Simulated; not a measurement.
# C2H7BSSi: molecular dynamics, part 2 of 2

Aim: follow the molecule's vibrations and see whether its bonds hold. The start is relaxed first. Runs: 250 steps of 1 fs under a Langevin thermostat, set from 500 K to 10 K by a schedule; 40 steps of 2 fs under a Langevin thermostat at 700 K. SMILES of the start: [SiH3]B1CSC1.

RKS PBE/STO-3G. The steps go on from the part before.

### 9 What the atoms did

One step in 2; energies are changes from step 0:

| time (fs) | T (K) | potential energy change (meV/atom) |
| --- | --- | --- |
| 0.0 | 642 | 0.0 |
| 4.0 | 365 | 31.2 |
| 8.0 | 244 | 50.9 |
| 12.0 | 375 | 25.7 |
| 16.0 | 310 | 31.2 |
| 20.0 | 271 | 29.0 |
| 24.0 | 359 | 35.2 |
| 28.0 | 329 | 40.2 |
| 32.0 | 599 | 27.0 |
| 36.0 | 511 | 49.0 |
| 40.0 | 409 | 56.5 |
| 44.0 | 439 | 45.3 |
| 48.0 | 774 | 30.2 |
| 52.0 | 561 | 52.8 |
| 56.0 | 639 | 54.6 |
| 60.0 | 874 | 43.3 |
| 64.0 | 705 | 50.3 |
| 68.0 | 598 | 65.4 |
| 72.0 | 691 | 51.4 |
| 76.0 | 643 | 63.5 |
| 80.0 | 631 | 64.3 |

time (fs), T (K) and a bar:
```
      0.0        642 ##################
      4.0        365 #####
      6.0        296 #
     10.0        284 #
     14.0        346 ####
     18.0        338 ###
     20.0        271 
     24.0        359 ####
     28.0        329 ###
     32.0        599 ################
     34.0        519 ############
     38.0        419 #######
     42.0        475 ##########
     46.0        571 ###############
     48.0        774 #########################
     52.0        561 ##############
     56.0        639 ##################
     60.0        874 ##############################
     62.0        752 ########################
     66.0        572 ###############
     70.0        637 ##################
     74.0        687 #####################
     76.0        643 ###################
     80.0        631 ##################
```

### 10 Frames from the trajectory

Positions (Å) and forces (eV/Å):

```xyz
12
time_fs=10.0 T=284 dE=0.5038
Si   -1.690   -0.987    0.143    1.092   -2.948   -2.216
B    -0.124    0.052   -0.454    0.317    0.035    1.661
C     0.627    1.073    0.545    1.088    0.489   -1.707
S     1.924    1.340   -0.781    0.062    0.951   -0.429
C     0.816    0.238   -1.718   -1.270   -0.883    0.213
H    -2.660   -0.080    0.554   -1.505    1.006    0.506
H    -2.132   -1.909   -0.991   -0.039    1.143    1.062
H    -1.433   -1.976    1.206    0.151    0.620   -0.014
H     0.062    2.005    0.781    0.086   -0.173    0.284
H     1.243    0.735    1.384   -0.792   -0.415    1.072
H     1.282   -0.724   -1.997    0.140   -0.225   -0.381
H     0.205    0.569   -2.597    0.670    0.399   -0.052
12
time_fs=20.0 T=271 dE=0.3475
Si   -1.679   -1.015    0.111    0.248   -1.156   -1.104
B    -0.081    0.046   -0.440   -1.733   -0.569    0.075
C     0.599    1.081    0.491   -0.574    1.338    0.059
S     1.896    1.347   -0.785    1.207    0.117    0.234
C     0.802    0.213   -1.748    0.734   -0.220   -0.366
H    -2.808   -0.126    0.382    0.168    0.001    0.203
H    -2.112   -1.826   -1.089    0.219    0.306    1.216
H    -1.399   -1.879    1.314   -0.329    0.577   -0.913
H    -0.002    2.015    0.622   -0.197   -0.057   -0.306
H     0.748    0.808    1.548    0.989   -0.485    0.151
H     1.312   -0.704   -2.134    0.008   -0.179    0.505
H     0.462    0.663   -2.703   -0.740    0.328    0.247
12
time_fs=30.0 T=483 dE=0.3966
Si   -1.641   -1.061    0.052   -3.201    0.612    0.343
B    -0.142   -0.009   -0.441    1.402    0.638   -0.877
C     0.543    1.087    0.456   -0.055    0.749   -1.011
S     1.886    1.322   -0.816    0.841    0.395    0.766
C     0.821    0.180   -1.738   -1.212   -0.730    0.463
H    -2.804   -0.102    0.452    1.472   -0.972   -0.830
H    -2.172   -1.945   -0.984    0.095   -0.032    0.179
H    -1.538   -1.752    1.303    0.463   -0.587    0.396
H    -0.112    2.014    0.372    0.429   -0.636    1.103
H     0.846    0.774    1.480   -0.223    0.675    0.029
H     1.322   -0.775   -2.039   -0.271    0.375   -0.397
H     0.299    0.676   -2.592    0.260   -0.487   -0.163
12
time_fs=40.0 T=409 dE=0.6785
Si   -1.671   -1.107   -0.039   -0.610    0.810    1.683
B    -0.116   -0.059   -0.516    0.158   -0.543    0.049
C     0.506    1.054    0.407    0.447    2.106    1.436
S     1.884    1.302   -0.808   -0.083    1.109   -0.467
C     0.835    0.150   -1.757   -0.050   -1.486   -0.709
H    -2.604    0.080    0.309    0.509   -1.804   -0.381
H    -2.219   -2.225   -0.763   -0.408    0.235   -0.896
H    -1.330   -1.859    1.186   -0.107    0.674    0.013
H    -0.199    1.941    0.683    0.846   -0.886   -1.137
H     1.026    0.944    1.390   -0.691   -1.092    0.107
H     1.386   -0.766   -2.114   -0.293    0.290    0.260
H     0.273    0.478   -2.665    0.281    0.586    0.041
12
time_fs=50.0 T=686 dE=0.4147
Si   -1.714   -1.172   -0.109    1.098    1.735    1.725
B    -0.052   -0.107   -0.558   -1.730   -0.347   -0.641
C     0.505    1.027    0.408   -1.151   -0.834   -0.867
S     1.868    1.316   -0.806    0.536    0.378    0.428
C     0.907    0.087   -1.815    1.017   -0.261    1.248
H    -2.789   -0.172    0.198    0.646   -0.662   -0.212
H    -2.265   -2.121   -1.012   -0.159   -0.766   -0.473
H    -1.290   -1.729    1.221   -0.682   -0.097   -0.912
H    -0.278    1.843    0.522    0.962   -0.381    0.313
H     0.698    0.503    1.372    0.475    0.883    0.303
H     1.525   -0.762   -2.197   -0.341    0.103    0.114
H     0.454    0.589   -2.659   -0.672    0.250   -1.025
12
time_fs=60.0 T=874 dE=0.5190
Si   -1.733   -1.242   -0.185    1.621   -1.511    0.429
B    -0.101   -0.191   -0.625    0.296    0.913    0.151
C     0.471    0.924    0.376   -0.253    1.679   -0.744
S     1.854    1.351   -0.786    0.267   -1.349   -0.530
C     0.997    0.021   -1.855   -0.869   -0.009    2.193
H    -2.924   -0.591    0.084   -1.559    1.661    0.019
H    -2.051   -2.159   -1.236   -0.132   -0.627   -0.352
H    -1.642   -1.972    1.110    0.498    0.087   -0.732
H    -0.131    1.882    0.497   -0.268   -0.962   -0.251
H     0.708    0.696    1.427    0.470   -0.638    0.197
H     1.533   -0.919   -2.183    0.029    0.839    0.217
H     0.521    0.503   -2.722   -0.100   -0.084   -0.598
12
time_fs=70.0 T=637 dE=0.5875
Si   -1.752   -1.335   -0.277    1.091   -1.367   -2.470
B    -0.122   -0.236   -0.695   -0.142    0.008    1.792
C     0.430    0.880    0.306   -0.351    1.602    0.319
S     1.844    1.351   -0.778   -1.014   -0.415   -1.497
C     0.970   -0.008   -1.809    2.328   -0.019    0.947
H    -2.944   -0.549   -0.277   -0.627    0.420    0.156
H    -1.860   -2.367   -1.347   -0.270    0.780    0.228
H    -1.716   -2.255    0.816    0.225    0.205    1.099
H    -0.348    1.724    0.477    0.981   -0.984   -0.169
H     0.901    0.679    1.284   -0.785   -0.613    0.562
H     1.768   -0.790   -1.959   -0.856   -0.235    0.189
H     0.667    0.240   -2.815   -0.581    0.620   -1.158
12
time_fs=80.0 T=631 dE=0.7719
Si   -1.717   -1.413   -0.369    0.109    1.273   -2.243
B    -0.172   -0.210   -0.661    0.540    0.633   -1.001
C     0.458    0.883    0.305   -3.731   -1.102    1.455
S     1.791    1.337   -0.814    0.400    0.982    0.332
C     0.957    0.029   -1.780    0.276   -1.269    0.124
H    -2.836   -0.426   -0.389    0.259   -0.846    0.298
H    -1.907   -2.361   -1.530    0.051    0.465    1.253
H    -1.466   -1.974    0.916   -0.387   -0.698    0.679
H    -0.394    1.590    0.593    1.252    0.155   -0.397
H     0.503    0.253    1.232    1.523    0.696    0.385
H     1.651   -0.847   -1.712   -0.333   -0.196   -0.752
H     0.710    0.248   -2.834    0.040   -0.093   -0.133
```

Reading of run 2. Against a set 700 K the second half averages 636 K with a spread of 110 K. A step of 2 fs is long for atoms as light as 1 u, and this run prints no conserved energy by which to check it. The bonding pattern survives the run.

### 11 Results

The summary covers parts 1 to 2.

| quantity | value |
| --- | --- |
| relaxation of the start | 4 moves, 0.770 eV lower |
| run 1: length | 250 steps of 1 fs |
| run 1: temperature, first and last step | 458 and 77 K |
| run 1: temperature, second half | mean 219 K, from 64 to 479 K |
| run 1: potential energy, second half | +23 meV/atom from this run's first step |
| run 1: bonds formed or broken | 0 |
| run 2: length | 40 steps of 2 fs |
| run 2: temperature, first and last step | 642 and 631 K |
| run 2: temperature, second half | mean 636 K, from 409 to 874 K |
| run 2: potential energy, second half | +52 meV/atom from this run's first step |
| run 2: bonds formed or broken | 0 |

Mean temperatures of the second halves: 219 K, 636 K. No bond formed or broke in any run. 80 fs on 12 atoms is far too short and small for converged averages. The nuclei move classically, without zero-point motion, which matters most for hydrogen. The basis is very small, so the numbers are rough.

Wall times with 12 atoms in the input: PBE/STO-3G relaxation, 10 s; PBE/STO-3G dynamics (2 runs), 65 s to 6.6 min each. They ran on one thread of Arm Neoverse V2. Launch command: `dft run input.yaml --threads 1 --pin off --max-ram 2048MiB --backend cpu --events-out ev --progress --plain --runs-dir out`. Each time covers all that its run computed. The hosts were shared with other jobs. The program was a development build.
